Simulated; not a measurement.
# Lu2Ir2O7 (Fd-3m): the volume at zero pressure, part 2 of 4

Aim: the volume at which the pressure of Lu2Ir2O7 (Fd-3m) vanishes.

DFT r²SCAN, scalar-relativistic, plane waves, PAW. The steps go on from the part before.

**3. Another level, run 2**

Input file input.yaml:

```yaml
crystal:
  lattice:
    - [0.0, 5.0744223945, 5.0744223945]
    - [5.0744223945, 0.0, 5.0744223945]
    - [5.0744223945, 5.0744223945, 0.0]
  atoms:
    - { symbol: Lu, position: [0.125, 0.625, 0.625] }
    - { symbol: Lu, position: [0.625, 0.125, 0.625] }
    - { symbol: Lu, position: [0.625, 0.625, 0.125] }
    - { symbol: Lu, position: [0.625, 0.625, 0.625] }
    - { symbol: Ir, position: [0.625, 0.125, 0.125], spin: 1.0 }
    - { symbol: Ir, position: [0.125, 0.625, 0.125], spin: 1.0 }
    - { symbol: Ir, position: [0.125, 0.125, 0.625], spin: 1.0 }
    - { symbol: Ir, position: [0.125, 0.125, 0.125], spin: 1.0 }
    - { symbol: O, position: [0.2139909895, 0.2139909895, 0.7860090105] }
    - { symbol: O, position: [0.7860090105, 0.7860090105, 0.2139909895] }
    - { symbol: O, position: [0.2139909895, 0.7860090105, 0.2139909895] }
    - { symbol: O, position: [0.7860090105, 0.2139909895, 0.7860090105] }
    - { symbol: O, position: [0.7860090105, 0.2139909895, 0.2139909895] }
    - { symbol: O, position: [0.2139909895, 0.7860090105, 0.7860090105] }
    - { symbol: O, position: [0.0360090105, 0.0360090105, 0.4639909895] }
    - { symbol: O, position: [0.4639909895, 0.4639909895, 0.0360090105] }
    - { symbol: O, position: [0.0360090105, 0.4639909895, 0.0360090105] }
    - { symbol: O, position: [0.4639909895, 0.0360090105, 0.4639909895] }
    - { symbol: O, position: [0.4639909895, 0.0360090105, 0.0360090105] }
    - { symbol: O, position: [0.0360090105, 0.4639909895, 0.4639909895] }
    - { symbol: O, position: [0.75, 0.75, 0.75] }
    - { symbol: O, position: [0.5, 0.5, 0.5] }
basis:
  ecutwfc: 500
  ecutrho_ratio: 4
kpoints:
  mp_grid: { grid: [4, 4, 4] }
hamiltonian:
  xc: r2scan
scf:
  occupations: { method: gaussian, width: 0.05 }
output:
  forces: true
  stress: true
  eigenvalues: true
  populations: true
magnetization:
  spin_polarized: true
relax:
  f_tol: 0.02
  max_steps: 40
```

Started as:

```
dft run input.yaml --threads 8 --pin off --max-ram 22528MiB --backend cpu --events-out ev --progress --plain --runs-dir out
```

Log:

```text
Warning: output.stress: scf.convergence.dr2_threshold = 1e-7 eV (the SCF's general default) is looser than the 2.2e-9 eV advised for a printed stress (1e-10 eV for each atom of the cell: 22). What an SCF threshold leaves in a stress goes as its square root, and in the free energy as the threshold itself, and one threshold admits the most on a small cell: of the crystals measured, under no hybrid functional and no lock of the moments, on runs that ended without the residual-converged pass, on stresses that held no estimate of that error, the worst erred by over 100 MPa in a component at 1e-7 eV an atom and by under 5 at 1e-10. Every solve of this run answers to scf.convergence.dr2_threshold, and the tensor of one is reported: a single SCF on the reported geometry and on this run's grids (its basis.xc_grid and basis.ecutrho_ratio typed), with scf.convergence.dr2_threshold at 2.2e-9 eV or tighter, prints it and tightens no other solve. Else set scf.convergence.dr2_threshold to 2.2e-9 eV or tighter. The threshold is an SCF's pass mark: one that does not reach it within its budget of iterations ends unconverged, or closes short of it on a stop that the run arms, and scf.convergence.dr2_threshold's page says what that costs each kind of run
Warning: RAYON_NUM_THREADS=8 ignored (pool sized by the plan → 8); use --threads N
Lu: projections on atomic orbitals take those of the free atom [Kr 4d10] 4f14 5s2 5p6 5d1 6s2, of charge +0.00 (hamiltonian.pseudopotentials.projection_atoms); the dataset's partial waves leave at most 5.1e-5 of an orbital's norm unspanned inside its sphere
Engine: dft, x86_64-unknown-linux-gnu
Pseudopotentials: kind: paw
Pseudopotential: Lu, paw, valence charge 25, recommended cutoff 500 eV (meta_gga), Lu.paw
Pseudopotential: Ir, paw, valence charge 17, recommended cutoff 500 eV (meta_gga), Ir.paw
Pseudopotential: O, paw, valence charge 6, recommended cutoff 500 eV (meta_gga), O.paw
Functional definition: r2SCAN
  parameter k0 = 0.174
  parameter k1 = 0.065
  parameter a1 = 4.9479
  exchange = r2scan_x(k0 = k0, k1 = k1, a1 = a1)
  correlation = r2scan_c
Crystal: 22 atoms, lattice volume = 261.330 Å³
Basis set: ecut = 500 eV, 6615 PW (Γ), exchange–correlation on 216×216×216 points (64 copies of the dense FFT grid, shifted against one another)
Bands: 154, of which v1, the nominal top of the filled ones, is band 126 counted from 1 (125 counted from 0)
Symmetry: 48 space group operations
Space group: Fd-3m (ITA 227), of the structure as read, at distance tolerance 6.4e-5 Å
Magnetic group: BNS 227.128 (UNI 1630), of the structure as read, at distance tolerance 6.4e-5 Å
k-points: 8 of 64
Non-local potential: Lu, projectors of the file, l = 0: 3, l = 1: 2, l = 2: 2, l = 3: 3
Non-local potential: Ir, projectors of the file, l = 0: 3, l = 1: 2, l = 2: 2, l = 3: 1
Non-local potential: O, projectors of the file, l = 0: 2, l = 1: 2, l = 2: 1
PAW form: soft (Blöchl's): semilocal exchange-correlation on the pseudo side does not see the compensation charge
PAW frozen core: Lu, regenerated for the run's functional (the file was generated under x = pbe(κ = 0.804, μ = 0.2195149727645171), c = pbe(β = 0.06672455060314922))
PAW frozen core: Ir, regenerated for the run's functional (the file was generated under x = pbe(κ = 0.804, μ = 0.2195149727645171), c = pbe(β = 0.06672455060314922))
PAW frozen core: O, regenerated for the run's functional (the file was generated under x = pbe(κ = 0.804, μ = 0.2195149727645171), c = pbe(β = 0.06672455060314922))
PAW one-centre angular grid: Lu, 974 points (default); XC on 160 Gauss nodes
PAW one-centre angular grid: Ir, 590 points (default); XC on 160 Gauss nodes
PAW one-centre angular grid: O, 302 points (default); XC on 160 Gauss nodes
Initial density: superposition of atomic densities (chi_scale 0.1, normalization cell, long waves kept (reshape's long-wave potential 0.22 eV rms))
Starting moments: Σ|m| = 4 μB on 4 of 22 sites
Initial wavefunctions: pseudopotential atomic-orbital guess
Functional: x = r2scan, c = r2scan; τ floored in thin density (d = 2e-4 eV/Å³)
SCF iter   1: F=—  HF=-114759.169447 eV  |F-HF|=—  |Δ(HF+E_count)|=         —  Δρ=6.59e-2 (↑6.59e-2 ↓6.12e-2)  dr2=8.51e1  dr2_τ=7.76e-1  dr2_m=1.68e-1  M=4.009 μB ∫|m|=4.267 μB  β_m=1.00  ethr=3.10e-3  ⟨swp⟩=4.1  Hψ=9060  notcnv=0
Mixer restart at iter 1: flushing history
preconditioner: auto → Kerker (q_TF=auto, 2.712 Å⁻¹)  [metal: Δε(μ)=0.007 eV  Ē_g=12.347 eV  σ=0.050 eV  W_gap=0.08  n_scr=88 (ndim 8)  ℏωp=31.5 eV  f_vac=0.001  D(μ)=19.12/eV (n_scr^D=180)]
spin=Collinear: Kerker preconditioning applied to the charge; magnetization (m = ρ↑ − ρ↓) channel mixes plain (no charge-response kernel on spin).
SCF iter   2: F=—  HF=-114751.903551 eV  |F-HF|=—  |Δ(HF+E_count)|=    7.27e0  Δρ=4.20e-2 (↑4.20e-2 ↓4.04e-2)  dr2=3.60e1  dr2_τ=1.34e-1  dr2_m=4.41e-2  M=4.000 μB ∫|m|=4.141 μB  β_m=1.00  ethr=3.10e-3  ⟨swp⟩=2.9  Hψ=4810  notcnv=0  defer=298  κ⁻¹=1.0e0(r=1)
SCF iter   3: F=—  HF=-114746.274234 eV  |F-HF|=—  |Δ(HF+E_count)|=    5.63e0  Δρ=2.17e-2 (↑1.94e-2 ↓2.17e-2)  dr2=1.20e1  dr2_τ=8.88e-2  dr2_m=8.69e-3  M=4.000 μB ∫|m|=4.105 μB  β_m=1.00  ethr=3.10e-3  ⟨swp⟩=2.9  Hψ=4612  notcnv=0  defer=313  κ⁻¹=7.8e-2(r=2)
SCF iter   4: F=—  HF=-114743.334361 eV  |F-HF|=—  |Δ(HF+E_count)|=    2.94e0  Δρ=1.31e-2 (↑1.31e-2 ↓1.20e-2)  dr2=3.18e0  dr2_τ=2.08e-2  dr2_m=5.26e-2  M=4.000 μB ∫|m|=4.129 μB  β_m=1.00  ethr=3.10e-3  ⟨swp⟩=3.3  Hψ=4931  notcnv=0  defer=353  κ⁻¹=1.9e-2(r=3)
SCF iter   5: F=—  HF=-114743.260912 eV  |F-HF|=—  |Δ(HF+E_count)|=   7.34e-2  Δρ=1.16e-2 (↑1.16e-2 ↓1.15e-2)  dr2=1.77e0  dr2_τ=1.53e-2  dr2_m=2.13e-3  M=4.000 μB ∫|m|=4.112 μB  β_m=1.00  ethr=1.26e-3  ⟨swp⟩=2.2  Hψ=2948  notcnv=0  defer=346  κ⁻¹=5.7e-3(r=4)
SCF iter   6: F=—  HF=-114743.526222 eV  |F-HF|=—  |Δ(HF+E_count)|=   2.65e-1  Δρ=7.51e-3 (↑7.51e-3 ↓7.51e-3)  dr2=8.64e-1  dr2_τ=5.77e-3  dr2_m=1.17e-3  M=4.000 μB ∫|m|=4.108 μB  β_m=1.00  ethr=7.02e-4  ⟨swp⟩=2.1  Hψ=4905  notcnv=0  defer=345  κ⁻¹=2.3e-3(r=5)
SCF iter   7: F=—  HF=-114743.303345 eV  |F-HF|=—  |Δ(HF+E_count)|=         —  Δρ=3.43e-3 (↑3.23e-3 ↓3.43e-3)  dr2=1.61e-1  dr2_τ=3.98e-3  dr2_m=2.06e-3  M=4.000 μB ∫|m|=4.108 μB  β_m=1.00  ethr=3.43e-4  ⟨swp⟩=2.0  Hψ=4519  notcnv=0  defer=345
Mixer restart at iter 7: flushing history
SCF iter   8: F=—  HF=-114743.187943 eV  |F-HF|=—  |Δ(HF+E_count)|=         —  Δρ=2.78e-3 (↑2.57e-3 ↓2.78e-3)  dr2=1.23e-1  dr2_τ=1.48e-3  dr2_m=2.66e-4  M=3.999 μB ∫|m|=4.103 μB  β_m=1.00  ethr=6.40e-5  ⟨swp⟩=2.0  Hψ=3143  notcnv=0  defer=345
[... 11 lines left out ...]
SCF 1 converged in 18 iterations: F = -114743.389317 eV  dr2 = 3.59e-6
relax step   1: F+E_penalty+E_count = -114743.38931700 eV  Δ(F+E_penalty+E_count) = +0.000e0 eV  max|allowed force component| = 3.540e-3 eV/Å  Δτ_max = 0.0000 Å  (18 SCF iters, dr2 threshold 1.00e-5 eV, accepted)
Initial density: handed on by an earlier stage of this run
Starting moments: Σ|m| = 4 μB on 4 of 22 sites; this step starts from the density that it was given
Initial wavefunctions: those handed on with the density
iter 1 solved again at ethr=6.48e-10 eV; its pass at ethr=3.10e-3 eV (dr2=1.63e-6 eV) is discarded
SCF iter   1: F=—  HF=-114743.389318 eV  |F-HF|=—  |Δ(HF+E_count)|=         —  Δρ=1.53e-5 (↑1.53e-5 ↓1.27e-5)  dr2=1.72e-6  dr2_τ=3.87e-8  dr2_m=6.35e-8  M=4.000 μB ∫|m|=4.105 μB  β_m=1.00  ethr=6.48e-10  ⟨swp⟩=2.0  Hψ=7177  notcnv=0
preconditioner: auto → Kerker (q_TF=auto, 2.454 Å⁻¹)  [metal: Δε(μ)=0.013 eV  Ē_g=13.891 eV  σ=0.050 eV  W_gap=0.15  n_scr=58 (ndim 8)  ℏωp=33.4 eV  f_vac=0.065  D(μ)=5.50/eV (n_scr^D=26)]
spin=Collinear: Kerker preconditioning applied to the charge; magnetization (m = ρ↑ − ρ↓) channel mixes plain (no charge-response kernel on spin).
SCF iter   2: F=—  HF=-114743.389317 eV  |F-HF|=—  |Δ(HF+E_count)|=   4.66e-7  Δρ=1.07e-5 (↑1.07e-5 ↓9.33e-6)  dr2=9.96e-7  dr2_τ=2.08e-8  dr2_m=2.02e-8  M=4.000 μB ∫|m|=4.105 μB  β_m=1.00  ethr=6.48e-10  ⟨swp⟩=2.0  Hψ=3909  notcnv=0  κ⁻¹=1.0e0(r=1)
SCF iter   3: F=—  HF=-114743.389318 eV  |F-HF|=—  |Δ(HF+E_count)|=   8.79e-7  Δρ=7.28e-6 (↑7.28e-6 ↓7.14e-6)  dr2=5.74e-7  dr2_τ=6.78e-9  dr2_m=5.56e-10  M=4.000 μB ∫|m|=4.105 μB  β_m=1.00  ethr=3.95e-10  ⟨swp⟩=1.2  Hψ=2474  notcnv=0  κ⁻¹=2.5e-1(r=2)
SCF iter   4: F=—  HF=-114743.389319 eV  |F-HF|=—  |Δ(HF+E_count)|=   6.81e-7  Δρ=4.52e-6 (↑3.75e-6 ↓4.52e-6)  dr2=1.58e-7  dr2_τ=2.81e-9  dr2_m=6.95e-9  M=4.000 μB ∫|m|=4.105 μB  β_m=1.00  ethr=2.28e-10  ⟨swp⟩=2.0  Hψ=3843  notcnv=0  κ⁻¹=4.3e-2(r=3)
SCF iter   5: F=—  HF=-114743.389319 eV  |F-HF|=—  |Δ(HF+E_count)|=   3.24e-8  Δρ=2.49e-6 (↑2.38e-6 ↓2.49e-6)  dr2=5.15e-8  dr2_τ=8.19e-10  dr2_m=1.03e-9  M=4.000 μB ∫|m|=4.105 μB  β_m=1.00  ethr=6.27e-11  ⟨swp⟩=2.0  Hψ=3836  notcnv=0  κ⁻¹=1.3e-2(r=4)
SCF iter   6: F=-114743.389319 eV  HF=-114743.389319 eV  |F-HF|=9.02e-9  |Δ(HF+E_count)|=   7.00e-8  Δρ=1.57e-6 (↑1.46e-6 ↓1.57e-6)  dr2=1.83e-8  dr2_τ=5.68e-10  dr2_m=4.22e-11  M=4.000 μB ∫|m|=4.105 μB  ethr=2.04e-11  ⟨swp⟩=3.5  Hψ=8254  notcnv=0
SCF 2 converged in 6 iterations: F = -114743.389319 eV  dr2 = 1.83e-8
relax step   2: F+E_penalty+E_count = -114743.38931873 eV  Δ(F+E_penalty+E_count) = -1.727e-6 eV  max|allowed force component| = 3.309e-3 eV/Å  Δτ_max = 0.0000 Å  (6 SCF iters, accepted)
iter 1 solved again at ethr=5.93e-12 eV; its pass at ethr=3.10e-3 eV (dr2=1.50e-8 eV) is discarded
SCF iter   1: F=—  HF=-114743.389319 eV  |F-HF|=—  |Δ(HF+E_count)|=         —  Δρ=1.45e-6 (↑1.38e-6 ↓1.45e-6)  dr2=2.06e-8  dr2_τ=3.99e-10  dr2_m=4.07e-11  M=4.000 μB ∫|m|=4.105 μB  β_m=1.00  ethr=5.93e-12  ⟨swp⟩=2.0  Hψ=8359  notcnv=0
preconditioner: auto → Kerker (q_TF=auto, 2.454 Å⁻¹)  [metal: Δε(μ)=0.013 eV  Ē_g=13.892 eV  σ=0.050 eV  W_gap=0.15  n_scr=58 (ndim 8)  ℏωp=33.4 eV  f_vac=0.064  D(μ)=5.50/eV (n_scr^D=26)]
spin=Collinear: Kerker preconditioning applied to the charge; magnetization (m = ρ↑ − ρ↓) channel mixes plain (no charge-response kernel on spin).
SCF iter   2: F=-114743.389319 eV  HF=-114743.389319 eV  |F-HF|=8.06e-9  |Δ(HF+E_count)|=   1.79e-8  Δρ=1.47e-6 (↑1.30e-6 ↓1.47e-6)  dr2=1.47e-8  dr2_τ=7.78e-10  dr2_m=9.10e-11  M=4.000 μB ∫|m|=4.105 μB  ethr=5.93e-12  ⟨swp⟩=2.0  Hψ=8398  notcnv=0
SCF 3 converged in 2 iterations: F = -114743.389319 eV  dr2 = 1.47e-8
SCF converged after 2 iterations
Stability not checked: this state was not tested for a lower state beside it, because the mixer in use, unlike msr1, does not test its closes by its own steps (another_mixer; see scf.mixing.algorithm and scf.lower_state_search)
Magnetization: 3.9997 μB (127.9999 up, 124.0001 down)
Absolute magnetization: 4.1070 μB (∫|ρ↑−ρ↓|, with the PAW one-centre terms)
Spin contamination: 0.0087 ħ² per cell (⟨S²⟩ above its minimum at these occupations)
Per-site moments (μB) at R_I (Å): [(0.007714055599659259, 0.9063818575287423), (0.007714055599659512, 0.9063818575287423), (0.007714055599659575, 0.9063818575287423), (0.00771405559965944, 0.9063818575287421), (0.5007070608428164, 0.8285409960574135), (0.5007070608428159, 0.8285409960574135), (0.500707060842815, 0.8285409960574136), (0.500707060842816, 0.8285409960574135), (0.08918861355200963, 0.8285409960574135), (0.08918861355200952, 0.8285409960574136), (0.08918861355200931, 0.8285409960574136), (0.08918861355200958, 0.8285409960574135), (0.08918861355200945, 0.8285409960574136), (0.08918861355200952, 0.8285409960574135), (0.08918861355200958, 0.8285409960574138), (0.08918861355200954, 0.8285409960574138), (0.08918861355200944, 0.8285409960574138), (0.08918861355200947, 0.8285409960574136), (0.08918861355200944, 0.8285409960574138), (0.08918861355200942, 0.8285409960574136), (0.0024953601348603307, 0.9063818575287421), (0.002495360134859934, 0.9063818575287423)]
Free energy (F): -114743.389319 eV
Harris-Foulkes:  -114743.389319 eV  (|F-HF|=8.06e-9)
Internal energy: -114743.382449 eV  (E = F + TS)
E sigma→0 (E₀):  -114743.385884 eV
Entropy (-TS):   -0.006869 eV (-0.312 meV/atom)
Fermi energy:    13.890845 eV
--- Per-component energies (eV) ---
  E_band       = -776.339099
  E_kinetic    = 6623.195918
  E_local      = -36441.999983  (includes V_loc(G=0)·N_el)
  E_nonlocal   = 3244.285975
  E_hartree    = 14771.938391
  E_xc         = -2902.720788
  E_vxc        = -3969.471631  (∫ρ·V_xc dr)
  E_paw        = -68768.221738  (= ΣΔE_a)
  E_vpaw       = -13.658735  (= ΣTr[D̂ρ^β])
  E_aug_tail   = 0.014830  (compensation charges beyond the density's cutoff)
  E_vtau       = 237.416376  (kinetic-family band-sum trace: ∫τ·v_τ [+ j·A + Jᵃ·Aᵃ] dr)
  E_ewald      = -31270.870399
  E_core_change = 0.995345  (= ΣΔE_core)
  E_smearing   = -0.006869  (= −TS)
  E_closure    = -0.000000  (closes the sum)
  Σ components = -114743.389319   (vs F -114743.389319, Δ=0.00e0)
--- Forces (eV/Å), atoms counted from 1 ---
  atom   1  Lu     0.00000000     0.00000000     0.00000000
  atom   2  Lu     0.00000000     0.00000000     0.00000000
  atom   3  Lu     0.00000000    -0.00000000     0.00000000
  atom   4  Lu     0.00000000    -0.00000000    -0.00000000
  atom   5  Ir    -0.00000000     0.00000000    -0.00000000
  atom   6  Ir    -0.00000000     0.00000000    -0.00000000
  atom   7  Ir    -0.00000000    -0.00000000     0.00000000
  atom   8  Ir    -0.00000000    -0.00000000     0.00000000
  atom   9  O     -0.00000000    -0.00000000     0.00330939
  atom  10  O      0.00000000    -0.00000000    -0.00330939
  atom  11  O      0.00000000     0.00330939    -0.00000000
  atom  12  O     -0.00000000    -0.00330939    -0.00000000
  atom  13  O      0.00330939    -0.00000000     0.00000000
  atom  14  O     -0.00330939     0.00000000     0.00000000
  atom  15  O      0.00000000    -0.00000000    -0.00330939
  atom  16  O      0.00000000     0.00000000     0.00330939
  atom  17  O     -0.00000000    -0.00330939     0.00000000
  atom  18  O      0.00000000     0.00330939     0.00000000
  atom  19  O     -0.00330939     0.00000000    -0.00000000
  atom  20  O      0.00330939    -0.00000000    -0.00000000
  atom  21  O      0.00000000    -0.00000000    -0.00000000
  atom  22  O     -0.00000000     0.00000000     0.00000000
  max |Σ_I F_I| component: 3.82e-17 eV/Å
--- Stress (GPa, compression-positive) ---
       -5.237822       0.000000       0.000000
        0.000000      -5.237822       0.000000
       -0.000000      -0.000000      -5.237822
  P = ⅓ Tr σ = -5.2378 GPa (-52.378 kbar)
--- Band table (eV; the first three rows and the last of 16) ---
  k-point 0 ↑: bands = ["-81.1610", "-81.1603", "-81.1603", "-81.1603", "-42.8978", "-42.8824", "-42.8824", "-42.8824", "-37.6536", "-37.6536", "-37.6489", "-37.6489", "-37.6489", "-37.6331", "-37.6331", "-37.6331", "-37.0718", "-37.0411", "-37.0411", "-37.0411", "-13.6503", "-13.1398", "-13.1398", "-13.1398", "-13.1285", "-13.1285", "-12.9157", "-12.9157", "-12.9157", "-12.8619", "-12.8619", "-12.8619", "-7.1739", "-6.3471", "-6.3471", "-6.3471", "-5.9058", "-5.9058", "-5.7056", "-5.5581", "-5.5581", "-5.4169", "-5.4169", "-5.4169", "-5.0674", "-4.2673", "5.4772", "5.4772", "5.4772", "6.3540", "6.3540", "6.3540", "6.4747", "6.4747", "6.4747", "7.1638", "8.0018", "8.0018", "8.4929", "8.4929", "8.4929", "8.6041", "8.6041", "8.6041", "8.7831", "9.1619", "9.1619", "9.1619", "9.5183", "9.5183", "9.5183", "9.5279", "9.5279", "9.5279", "9.7064", "9.7064", "9.7064", "9.8608", "9.8608", "9.8608", "9.9148", "9.9148", "9.9148", "9.9202", "9.9202", "10.0631", "10.0631", "10.0631", "10.0901", "10.0932", "10.0932", "10.1033", "10.1033", "10.1033", "10.1110", "10.1132", "10.1132", "10.1132", "10.1875", "10.1875", "10.1875", "10.3914", "10.6523", "10.6523", "10.6523", "10.6790", "10.6790", "10.6790", "10.7308", "10.7308", "11.4276", "11.4276", "11.4276", "11.5466", "11.5466", "11.6545", "11.6545", "11.6545", "12.4187", "12.4726", "12.4726", "12.4726", "12.7265", "12.7265", "12.7265", "13.3760", "13.3760", "13.3760", "16.2987", "16.2987", "16.9083", "16.9083", "16.9083", "17.9831", "18.3241", "18.3241", "18.3241", "18.8040", "18.8040", "18.8040", "19.0905", "19.0905", "20.7879", "20.7879", "20.7879", "21.1133", "21.2521", "21.2521", "21.7002", "21.7002", "21.7002", "21.8861", "21.9337", "21.9337"]
[... 3 lines left out ...]
--- Relaxed structure (2 steps of the walk, 2 accepted, 0 SCFs on fresh bases) ---
  F+E_penalty+E_count = -114743.38931873 eV   max|allowed force component| = 3.309e-3 eV/Å
  atoms:
    - { symbol: Lu, position: [0.1250000000000001, 0.625, 0.625] }
    - { symbol: Lu, position: [0.625, 0.1250000000000001, 0.625] }
    - { symbol: Lu, position: [0.625, 0.625, 0.1250000000000001] }
    - { symbol: Lu, position: [0.625, 0.625, 0.625] }
    - { symbol: Ir, position: [0.6250000000000001, 0.125, 0.12499999999999994] }
    - { symbol: Ir, position: [0.125, 0.6250000000000001, 0.12499999999999994] }
    - { symbol: Ir, position: [0.125, 0.125, 0.6250000000000001] }
    - { symbol: Ir, position: [0.125, 0.125, 0.125] }
    - { symbol: O, position: [0.21399098950000003, 0.21399098950000003, 0.7860090105000002] }
    - { symbol: O, position: [0.7860090105, 0.7860090105, 0.21399098950000017] }
    - { symbol: O, position: [0.21399098950000006, 0.7860090105000002, 0.21399098950000006] }
    - { symbol: O, position: [0.7860090105, 0.21399098950000017, 0.7860090105] }
    - { symbol: O, position: [0.7860090105000002, 0.21399098950000006, 0.21399098950000006] }
    - { symbol: O, position: [0.21399098950000017, 0.7860090105, 0.7860090105] }
    - { symbol: O, position: [0.0360090105, 0.0360090105, 0.4639909895] }
    - { symbol: O, position: [0.4639909895, 0.4639909895, 0.036009010499999994] }
    - { symbol: O, position: [0.036009010499999994, 0.4639909895, 0.036009010499999994] }
    - { symbol: O, position: [0.4639909895, 0.036009010499999994, 0.46399098950000006] }
    - { symbol: O, position: [0.4639909895, 0.036009010499999994, 0.036009010499999994] }
    - { symbol: O, position: [0.036009010499999994, 0.4639909895, 0.46399098950000006] }
    - { symbol: O, position: [0.75, 0.75, 0.75] }
    - { symbol: O, position: [0.5, 0.5, 0.5] }
--- Löwdin populations: 22 sites ---
  site symbol       q [e]    m [muB]
     0     Lu     23.8525     0.0121
     1     Lu     23.8525     0.0121
     2     Lu     23.8525     0.0121
     3     Lu     23.8525     0.0121
     4     Ir     15.4990     0.6673
     5     Ir     15.4990     0.6673
     6     Ir     15.4990     0.6673
     7     Ir     15.4990     0.6673
     8      O      6.7065     0.1048
     9      O      6.7065     0.1048
    10      O      6.7065     0.1048
    11      O      6.7065     0.1048
    12      O      6.7065     0.1048
    13      O      6.7065     0.1048
    14      O      6.7065     0.1048
    15      O      6.7065     0.1048
    16      O      6.7065     0.1048
    17      O      6.7065     0.1048
    18      O      6.7065     0.1048
    19      O      6.7065     0.1048
    20      O      6.6824     0.0022
    21      O      6.6824     0.0022
  spilling = 0.002978 (of n_electrons = 252.000000)
```

Wall time 83 s (8 threads of Intel Xeon at 2.50GHz (Skylake/Cascade Lake), shared host); peak memory 2.9 GiB.

How the relaxation went:

| step | energy from step 1 (meV/atom) | largest force component (eV/Å) |
| --- | --- | --- |
| 1 | 0.0 | 0.004 |
| 2 | 0.0 | 0.003 |

Step 1 is the start. The run keeps the 48 symmetry operations that it found, so it can't reach a distortion that breaks them.

Result: volume 11.879 Å³/atom, pressure -5.24 GPa, a metal on this mesh, spin moments in the atoms' spheres Ir 0.50; O 0.09 μB.

[end of part 2 of 4]
